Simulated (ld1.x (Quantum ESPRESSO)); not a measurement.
# Pseudopotential generation for Yb: ultrasoft, PBE

Do these settings give a usable potential? It is generated, then checked for transferability, scattering, ghosts and hardness.

Program: ld1.x (Quantum ESPRESSO) 7.5. Reference atom: PBE, scalar-relativistic, spherical and spin-unpolarised. All values are calculated.

**1. Settings**

Typed settings, in words:

```json
{"element": "ytterbium (Yb, Z = 70)", "type": "ultrasoft", "frozen core": "[Kr] 4d10", "valence charge": "24", "reference configuration": "4f14 5s2 5p6 5d0 6s0.5 6p0 (charge +1.5)", "partial waves": "5s (bound): rcut 1.65, rcutus 2.15 bohr; 6s (bound): rcut 1.65, rcutus 2.15 bohr; 5p (bound): rcut 2.10, rcutus 2.40 bohr; 6p (bound, empty): rcut 2.10, rcutus 2.40 bohr; 5d (bound, empty): rcut 1.90, rcutus 2.15 bohr; 5d channel at -0.15 Ry: rcut 1.90, rcutus 2.15 bohr; 4f (bound): rcut 0.85, rcutus 1.05 bohr; 4f channel at 3.4 Ry: rcut 0.85, rcutus 1.05 bohr", "local potential": "all-electron potential smoothed inside 1.85 bohr (lloc = -1)", "core correction": "not asked for", "augmentation charge": "PSQ, inside the norm-conserving radii"}
```

**2. Generating the potential**

Yb.in reads:

```
 &input
   title='Yb', zed=70., rel=1, dft='PBE', iswitch=3,
   config='[Xe] 4f14 5d0 6s0.5 6p0',
   nld=4, rlderiv=2.60, eminld=-7.0, emaxld=5.0, deld=0.02
 /
 &inputp
   pseudotype=3, tm=.true., lloc=-1, rcloc=1.85,
   nlcc=.false.,
   which_augfun='PSQ', rmatch_augfun_nc=.true.,
   file_pseudopw='Yb.UPF', file_wfcaegen='ae.wfc', file_wfcncgen='nc.wfc', file_beta='beta', file_chi='chi', file_wfcusgen='us.wfc'
 /
8
5S  1  0   2.00   0.00  1.65  2.15  0.0
6S  2  0   0.50   0.00  1.65  2.15  0.0
5P  2  1   6.00   0.00  2.10  2.40  0.0
6P  3  1   0.00   0.00  2.10  2.40  0.0
5D  3  2   0.00   0.00  1.90  2.15  0.0
5D  3  2   0.00  -0.15  1.90  2.15  0.0
4F  4  3  14.00   0.00  0.85  1.05  0.0
4F  4  3   0.00   3.40  0.85  1.05  0.0
 &test
   configts(1)='4f14 5s2 5p6 5d0 6s0.5 6p0'
 /
```

Launch:

```console
$ ld1.x < Yb.in > Yb.out
```

Output in Yb.out (without the banner and most projector matrices):

```text
     Program LD1 v.7.5
     --------------------------- All-electron run ----------------------------

     Yb
     scalar relativistic calculation

     atomic number is 70.00
     dft =PBE   lsd =0 sic =0 latt =0  beta=0.20 tr2=1.0E-14
     Exchange-correlation= PBE
                           (   1   4   3   4   0   0   0)
     mesh =1269 r(mesh) =  99.63413 a.u. xmin = -7.00 dx = 0.01250
     1 Ry =  13.60569312 eV, c = 137.03599908

     n l     nl                  e(Ry)          e(Ha)          e(eV)
     1 0     1S 1( 2.00)     -4502.2635     -2251.1317    -61256.4150
     2 0     2S 1( 2.00)      -763.4303      -381.7151    -10386.9983
     2 1     2P 1( 6.00)      -672.8641      -336.4320     -9154.7823
     3 0     3S 1( 2.00)      -172.6712       -86.3356     -2349.3116
     3 1     3P 1( 6.00)      -145.3756       -72.6878     -1977.9360
     4 0     4S 1( 2.00)       -34.5898       -17.2949      -470.6185
     4 1     4P 1( 6.00)       -25.6333       -12.8167      -348.7590
     3 2     3D 1(10.00)      -112.1696       -56.0848     -1526.1452
     5 0     5S 1( 2.00)        -4.8211        -2.4106       -65.5948
     5 1     5P 1( 6.00)        -2.7972        -1.3986       -38.0582
     4 2     4D 1(10.00)       -13.8511        -6.9255      -188.4532
     4 3     4F 1(14.00)        -0.9964        -0.4982       -13.5572
     5 2     5D 1( 0.00)        -0.7210        -0.3605        -9.8103
     6 0     6S 1( 0.50)        -0.8986        -0.4493       -12.2256
     6 1     6P 1( 0.00)        -0.5897        -0.2948        -8.0230

     final scf error:  4.7E-15 reached in  29 iterations

     Etot =  -28118.743801 Ry,  -14059.371901 Ha, -382574.999163 eV

     Ekin =   30647.340252 Ry,   15323.670126 Ha,  416978.306502 eV
     Encl =  -69169.722015 Ry,  -34584.861007 Ha, -941102.011133 eV
     Eh   =   10988.754307 Ry,    5494.377153 Ha,  149509.618904 eV
     Exc  =    -585.116345 Ry,    -292.558173 Ha,   -7960.913436 eV

     normalization and overlap integrals

     s(1S/1S) =  1.000000  <r> =   0.0197  <r2> =    0.0005  r(max) =   0.0123
     s(2S/2S) =  1.000000  <r> =   0.0833  <r2> =    0.0082  r(max) =   0.0708
     s(2P/2P) =  1.000000  <r> =   0.0741  <r2> =    0.0067  r(max) =   0.0572
     s(3S/3S) =  1.000000  <r> =   0.2167  <r2> =    0.0537  r(max) =   0.1997
     s(3P/3P) =  1.000000  <r> =   0.2162  <r2> =    0.0542  r(max) =   0.1972
     s(4S/4S) =  1.000000  <r> =   0.4879  <r2> =    0.2688  r(max) =   0.4557
     s(4P/4P) =  1.000000  <r> =   0.5183  <r2> =    0.3057  r(max) =   0.4790
     s(3D/3D) =  1.000000  <r> =   0.1961  <r2> =    0.0451  r(max) =   0.1595
     s(5S/5S) =  1.000000  <r> =   1.2078  <r2> =    1.6448  r(max) =   1.0661
     s(5P/5P) =  1.000000  <r> =   1.4442  <r2> =    2.3792  r(max) =   1.2386
     s(4D/4D) =  1.000000  <r> =   0.5601  <r2> =    0.3645  r(max) =   0.4912
     s(4F/4F) =  1.000000  <r> =   0.7833  <r2> =    0.8481  r(max) =   0.4851
     s(5D/5D) =  1.000000  <r> =   2.5983  <r2> =    8.1246  r(max) =   1.8946
     s(6S/6S) =  1.000000  <r> =   3.3935  <r2> =   12.9438  r(max) =   2.9713
     s(6P/6P) =  1.000000  <r> =   4.3591  <r2> =   21.3423  r(max) =   3.8632

     ------------------------ End of All-electron run ------------------------

     --------------------- Generating US pseudopotential ---------------------

      Generating local potential from pseudized AE potential:
      Matching radius rcloc =   1.8500

      Local pseudo, rcloc= 1.871 Estimated cut-off energy=     6.85 Ry
      Wfc-us  5S rcutus= 2.174  Estimated cut-off energy=    11.96 Ry
      Wfc-us  6S rcutus= 2.174  Estimated cut-off energy=    24.48 Ry
      Wfc-us  5P rcutus= 2.402  Estimated cut-off energy=    14.87 Ry
      Wfc-us  6P rcutus= 2.402  Estimated cut-off energy=    27.90 Ry
      Wfc-us  5D rcutus= 2.174  Estimated cut-off energy=    23.72 Ry
      Wfc-us  5D rcutus= 2.174  Estimated cut-off energy=    25.26 Ry
      Wfc-us  4F rcutus= 1.053  Estimated cut-off energy=   142.53 Ry
      Wfc-us  4F rcutus= 1.053  Estimated cut-off energy=   236.78 Ry

     Q pseudized with Bessel functions
     Expected ecutrho=     808.2785 due to l1=  3   l2=  3

     ------------------- End of pseudopotential generation -------------------

     [... the all-electron block is printed once more ...]


     Computing logarithmic derivative in   2.60589
     Computing logarithmic derivative in   2.60589
     Computing the partial wave expansion
     R is outside the sphere for l=    0 j= 0.00
     R is outside the sphere for l=    0 j= 0.00
     R is outside the sphere for l=    1 j= 0.00
     R is outside the sphere for l=    1 j= 0.00
     R is outside the sphere for l=    2 j= 0.00
     R is outside the sphere for l=    2 j= 0.00
     R is outside the sphere for l=    3 j= 0.00
     R is outside the sphere for l=    3 j= 0.00

     ---------------------- Testing the pseudopotential ----------------------

     Yb
     scalar relativistic calculation

     atomic number is 70.00   valence charge is 24.00
     dft =PBE   lsd =0 sic =0 latt =0  beta=0.20 tr2=1.0E-14
     mesh =1269 r(mesh) =  99.63413 xmin = -7.00 dx = 0.01250

     n l     nl             e AE (Ry)        e PS (Ry)    De AE-PS (Ry)
     4 3     4F   1(14.00)       -0.99644       -0.99642       -0.00001
     1 0     5S   1( 2.00)       -4.82113       -4.82111       -0.00001
     2 1     5P   1( 6.00)       -2.79723       -2.79722       -0.00001
     3 2     5D   1( 0.00)       -0.72105       -0.72104       -0.00001
     2 0     6S   1( 0.50)       -0.89856       -0.89856       -0.00000
     3 1     6P   1( 0.00)       -0.58968       -0.58968       -0.00000

     eps = 3.6E-17  iter =  8

     Etot =  -28118.743801 Ry,  -14059.371901 Ha, -382574.999163 eV
     Etotps =  -480.744893 Ry,    -240.372446 Ha,   -6540.867484 eV

     Ekin =     174.476144 Ry,      87.238072 Ha,    2373.868875 eV
     Encl =   -1043.550478 Ry,    -521.775239 Ha,  -14198.227561 eV
     Ehrt =     453.033247 Ry,     226.516624 Ha,    6163.831334 eV
     Ecxc =     -42.633069 Ry,     -21.316535 Ha,    -580.052455 eV
     Epseu=     -22.070737 Ry,     -11.035369 Ha,    -300.287676 eV

     ---------------------- End of pseudopotential test ----------------------
```

It took 2.7 s on 1 thread of Neoverse-V1, shared host. This counts the later configuration tests of the new file too.

Partial waves on a coarse radial grid (AE all-electron, PS pseudo):

```
r (bohr)    5d AE   5d PS
   0.120   0.1604  0.0011
   0.240  -0.0255  0.0083
   0.360  -0.2209  0.0268
   0.480  -0.2316  0.0601
   0.600  -0.1243  0.1090
   0.720   0.0228  0.1720
   0.840   0.1678  0.2455
   0.960   0.2938  0.3242
   1.080   0.3966  0.4022
   1.200   0.4767  0.4738
   1.320   0.5368  0.5344
   1.440   0.5801  0.5814
   1.560   0.6096  0.6138
   1.680   0.6279  0.6328
   1.800   0.6373  0.6410
   1.920   0.6396  0.6413
   2.040   0.6363  0.6366
   2.160   0.6286  0.6286
   2.280   0.6175  0.6175
   2.400   0.6039  0.6039
   2.520   0.5882  0.5882
   2.640   0.5709  0.5709
   2.760   0.5525  0.5525
   2.880   0.5332  0.5332
   3.000   0.5133  0.5133
   3.120   0.4930  0.4930
```

**3. Testing the new file in other configurations**

Yb.test.in reads:

```
 &input
   title='Yb', zed=70., rel=1, dft='PBE', iswitch=2,
   config='[Xe] 4f14 5d0 6s0.5 6p0'
 /
 &test
   file_pseudo='Yb.UPF', nconf=8,
   configts(1)='4f14 5s2 5p6 5d0 6s0.5 6p0',
   configts(2)='4f14 5s2 5p6 5d0 6s2 6p0',
   configts(3)='4f14 5s2 5p6 5d0 6s1 6p0',
   configts(4)='4f14 5s2 5p6 5d0 6s0 6p0',
   configts(5)='4f13 5s2 5p6 5d1 6s2 6p0',
   configts(6)='4f13 5s2 5p6 5d0 6s0 6p0',
   configts(7)='4f13 5s2 5p6 5d1 6s1 6p0',
   configts(8)='4f14 5s2 5p6 5d1 6s1 6p0'
 /
```

Launch:

```console
$ ld1.x < Yb.test.in > Yb.test.out
```

Yb.test.out, the pseudopotential blocks, each with the warnings that came before it:

```text
     ---------------------- Testing the pseudopotential ----------------------

     Yb
     scalar relativistic calculation

     atomic number is 70.00   valence charge is 24.00
     dft =PBE   lsd =0 sic =0 latt =0  beta=0.20 tr2=1.0E-14
     mesh =1269 r(mesh) =  99.63413 xmin = -7.00 dx = 0.01250

     n l     nl             e AE (Ry)        e PS (Ry)    De AE-PS (Ry)
     4 3     4F   1(14.00)       -0.99644       -0.99642       -0.00001
     1 0     5S   1( 2.00)       -4.82113       -4.82111       -0.00001
     2 1     5P   1( 6.00)       -2.79723       -2.79722       -0.00001
     3 2     5D   1( 0.00)       -0.72105       -0.72104       -0.00001
     2 0     6S   1( 0.50)       -0.89856       -0.89856       -0.00000
     3 1     6P   1( 0.00)       -0.58968       -0.58968       -0.00000

     eps = 4.6E-17  iter =  8

     Etot =  -28118.743801 Ry,  -14059.371901 Ha, -382574.999162 eV
     Etotps =  -480.744893 Ry,    -240.372446 Ha,   -6540.867484 eV

     Ekin =     174.476144 Ry,      87.238072 Ha,    2373.868875 eV
     Encl =   -1043.550478 Ry,    -521.775239 Ha,  -14198.227561 eV
     Ehrt =     453.033247 Ry,     226.516624 Ha,    6163.831334 eV
     Ecxc =     -42.633069 Ry,     -21.316535 Ha,    -580.052455 eV
     Epseu=     -22.070737 Ry,     -11.035369 Ha,    -300.287676 eV

     ---------------------- End of pseudopotential test ----------------------

     ---------------------- Testing the pseudopotential ----------------------

     Yb
     [...]
     n l     nl             e AE (Ry)        e PS (Ry)    De AE-PS (Ry)
     4 3     4F   1(14.00)       -0.22136       -0.21980       -0.00156
     1 0     5S   1( 2.00)       -4.03678       -4.03711        0.00034
     2 1     5P   1( 6.00)       -2.01541       -2.01514       -0.00027
     3 2     5D   1( 0.00)       -0.04894       -0.04912        0.00018
     2 0     6S   1( 2.00)       -0.28800       -0.28813        0.00013
     3 1     6P   1( 0.00)       -0.08127       -0.08114       -0.00013

     eps = 6.1E-15  iter = 14

     Etot =  -28119.618122 Ry,  -14059.809061 Ha, -382586.894904 eV
     Etotps =  -481.619679 Ry,    -240.809840 Ha,   -6552.769561 eV
     dEtot_ae =      -0.874321 Ry
     dEtot_ps =      -0.874787 Ry,   Delta E=       0.000466 Ry

     [...]
     ---------------------- End of pseudopotential test ----------------------

     ---------------------- Testing the pseudopotential ----------------------

     Yb
     [...]
     n l     nl             e AE (Ry)        e PS (Ry)    De AE-PS (Ry)
     4 3     4F   1(14.00)       -0.71593       -0.71534       -0.00059
     1 0     5S   1( 2.00)       -4.53711       -4.53730        0.00019
     2 1     5P   1( 6.00)       -2.51482       -2.51474       -0.00008
     3 2     5D   1( 0.00)       -0.47471       -0.47476        0.00006
     2 0     6S   1( 1.00)       -0.68165       -0.68167        0.00002
     3 1     6P   1( 0.00)       -0.40642       -0.40626       -0.00016

     eps = 6.0E-15  iter = 11

     Etot =  -28119.138079 Ry,  -14059.569039 Ha, -382580.363581 eV
     Etotps =  -481.139341 Ry,    -240.569671 Ha,   -6546.234226 eV
     dEtot_ae =      -0.394278 Ry
     dEtot_ps =      -0.394448 Ry,   Delta E=       0.000171 Ry

     [...]
     ---------------------- End of pseudopotential test ----------------------

     ---------------------- Testing the pseudopotential ----------------------

     Yb
     [...]
     n l     nl             e AE (Ry)        e PS (Ry)    De AE-PS (Ry)
     4 3     4F   1(14.00)       -1.29606       -1.29653        0.00047
     1 0     5S   1( 2.00)       -5.12455       -5.12415       -0.00040
     2 1     5P   1( 6.00)       -3.09810       -3.09806       -0.00004
     3 2     5D   1( 0.00)       -0.98342       -0.98335       -0.00007
     2 0     6S   1( 0.00)       -1.12126       -1.12127        0.00001
     3 1     6P   1( 0.00)       -0.76823       -0.76872        0.00049

     eps = 2.3E-16  iter = 11

     Etot =  -28118.238053 Ry,  -14059.119027 Ha, -382568.118113 eV
     Etotps =  -480.238928 Ry,    -240.119464 Ha,   -6533.983481 eV
     dEtot_ae =       0.505748 Ry
     dEtot_ps =       0.505965 Ry,   Delta E=      -0.000217 Ry

     [...]
     ---------------------- End of pseudopotential test ----------------------

     Warning: n=1, l=0 expected 0 nodes, found 1
     Warning: n=4, l=3 expected 0 nodes, found 1
     ---------------------- Testing the pseudopotential ----------------------

     Yb
     [...]
     n l     nl             e AE (Ry)        e PS (Ry)    De AE-PS (Ry)
     4 3     4F   1(13.00)       -0.70649       -0.66860       -0.03789  !
     1 0     5S   1( 2.00)       -4.36142       -4.34413       -0.01729  !
     2 1     5P   1( 6.00)       -2.27997       -2.25434       -0.02563  !
     3 2     5D   1( 1.00)       -0.13672       -0.13502       -0.00170
     2 0     6S   1( 2.00)       -0.33616       -0.33743        0.00127
     3 1     6P   1( 0.00)       -0.09848       -0.09202       -0.00646  !

     eps = 8.4E-15  iter = 21

     Etot =  -28119.247771 Ry,  -14059.623885 Ha, -382581.856019 eV
     Etotps =  -481.272912 Ry,    -240.636456 Ha,   -6548.051545 eV
     dEtot_ae =      -0.503970 Ry
     dEtot_ps =      -0.528019 Ry,   Delta E=       0.024049 Ry

     [...]
     ---------------------- End of pseudopotential test ----------------------
```

3 tests gave no usable energy difference (4f13 5s2 5p6 5d0 6s0 6p0; 4f13 5s2 5p6 5d1 6s1 6p0; 4f14 5s2 5p6 5d1 6s1 6p0); the test run stopped with "negative rho".

Excitation and ionisation energies from 4f14 5s2 5p6 5d0 6s0.5 6p0, with the error of the potential. A star marks tests that logged a warning.

```csv
valence configuration,charge,ΔE all-electron (eV),error AE − PS (meV)
4f14 5s2 5p6 5d0 6s2 6p0,0,-11.896,+6.3
4f14 5s2 5p6 5d0 6s1 6p0,+1,-5.364,+2.3
4f14 5s2 5p6 5d0 6s0 6p0,+2,6.881,-3.0
4f13 5s2 5p6 5d1 6s2 6p0 *,0,-6.857,+327
```

**4. Logarithmic derivatives**

Taken from the files of the generation run. The phase is arctan(r·u′/u) with u = r·R, unwrapped, with energies in Ry. A pole is an energy at which the radial function vanishes at the test radius. The pseudo phase is shifted by a multiple of π to meet the all-electron one at the reference energy. Levels narrower than the energy grid can be missing from the poles. Left out: p, where the overlap operator is not positive , so their phases aren't trusted. The last column is the largest difference on the grid between −1 and +1 Ry.

```tsv
channel	radius (bohr)	reference (Ry)	poles AE	poles PS	window around the reference with phases within 0.05 rad (Ry)	largest difference near zero (rad)
s	2.61	-0.90	-4.75, 2.68	-4.75, 2.72	the whole range	0.002
d	2.61	-0.72	0.35	0.35	below 2.5	0.001
f	2.61	-1.00	-0.96, 3.79	-0.96, 3.79	the whole range	0.001
```

Phases (rad) along the scan:

```
E (Ry)    s AE    s PS    f AE    f PS
 -7.00   1.397   1.397   1.428   1.428
 -6.48   1.384   1.384   1.422   1.422
 -5.96   1.366   1.367   1.416   1.416
 -5.44   1.331   1.331   1.409   1.409
 -4.92   0.680   0.680   1.401   1.401
 -4.40  -1.731  -1.731   1.392   1.392
 -3.88  -1.782  -1.782   1.381   1.381
 -3.36  -1.819  -1.819   1.368   1.368
 -2.84  -1.862  -1.861   1.351   1.351
 -2.32  -1.921  -1.921   1.329   1.329
 -1.80  -2.019  -2.018   1.296   1.296
 -1.28  -2.209  -2.209   1.217   1.217
 -0.76  -2.690  -2.690  -1.825  -1.825
 -0.24  -3.666  -3.665  -1.944  -1.944
  0.28  -4.243  -4.242  -2.084  -2.084
  0.80  -4.465  -4.464  -2.392  -2.390
  1.32  -4.575  -4.573  -3.240  -3.237
  1.84  -4.642  -4.640  -4.120  -4.120
  2.36  -4.689  -4.686  -4.443  -4.443
  2.88  -4.726  -4.723  -4.584  -4.584
  3.40  -4.759  -4.754  -4.667  -4.667
  3.92  -4.791  -4.784  -4.726  -4.726
  4.44  -4.825  -4.815  -4.777  -4.777
  4.96  -4.866  -4.850  -4.831  -4.830
```

**5. Plane-wave convergence, by spherical Bessel functions**

This step uses the generator's waves and projectors in a separate script. Basis: spherical Bessel functions vanishing at 20 bohr, q² up to the cutoff; potential fixed at the reference.

No cutoffs are read. The overlap operator is not positive in p (lowest eigenvalue -0.331), so the test is not defined there. The ghost test is not conclusive.

**6. Results**

```
                                                quantity                                                                                   value
                                                 cutoffs                                                                          not determined
                                            bound ghosts                                                                          not determined
                            largest test error (AE − PS)  +327 meV, for 4f13 5s2 5p6 5d1 6s2 6p0 (this test logged a warning) (3 tests unsolved)
largest phase difference near zero energy, channels read                                                                               0.002 rad
         lowest eigenvalue of the overlap (Bessel basis)                                                                              -0.331 (p)
               density cutoff estimated by the generator                                                                                  808 Ry
```

In words: The overlap operator is not positive definite in p, so a plane-wave run would break down once the basis is large enough. By total energies transferability is poor: the largest error is 327 meV on 6.9 eV, for 4f13 5s2 5p6 5d1 6s2 6p0. The test run broke off, so later configurations gave nothing; the verdict rests on few tests. No cutoffs are read. Ghosts could not be judged. Near zero energy the phases of the channels with partial waves that could be evaluated agree within 0.002 rad. These are tests on the free atom; a crystal test is still owed.
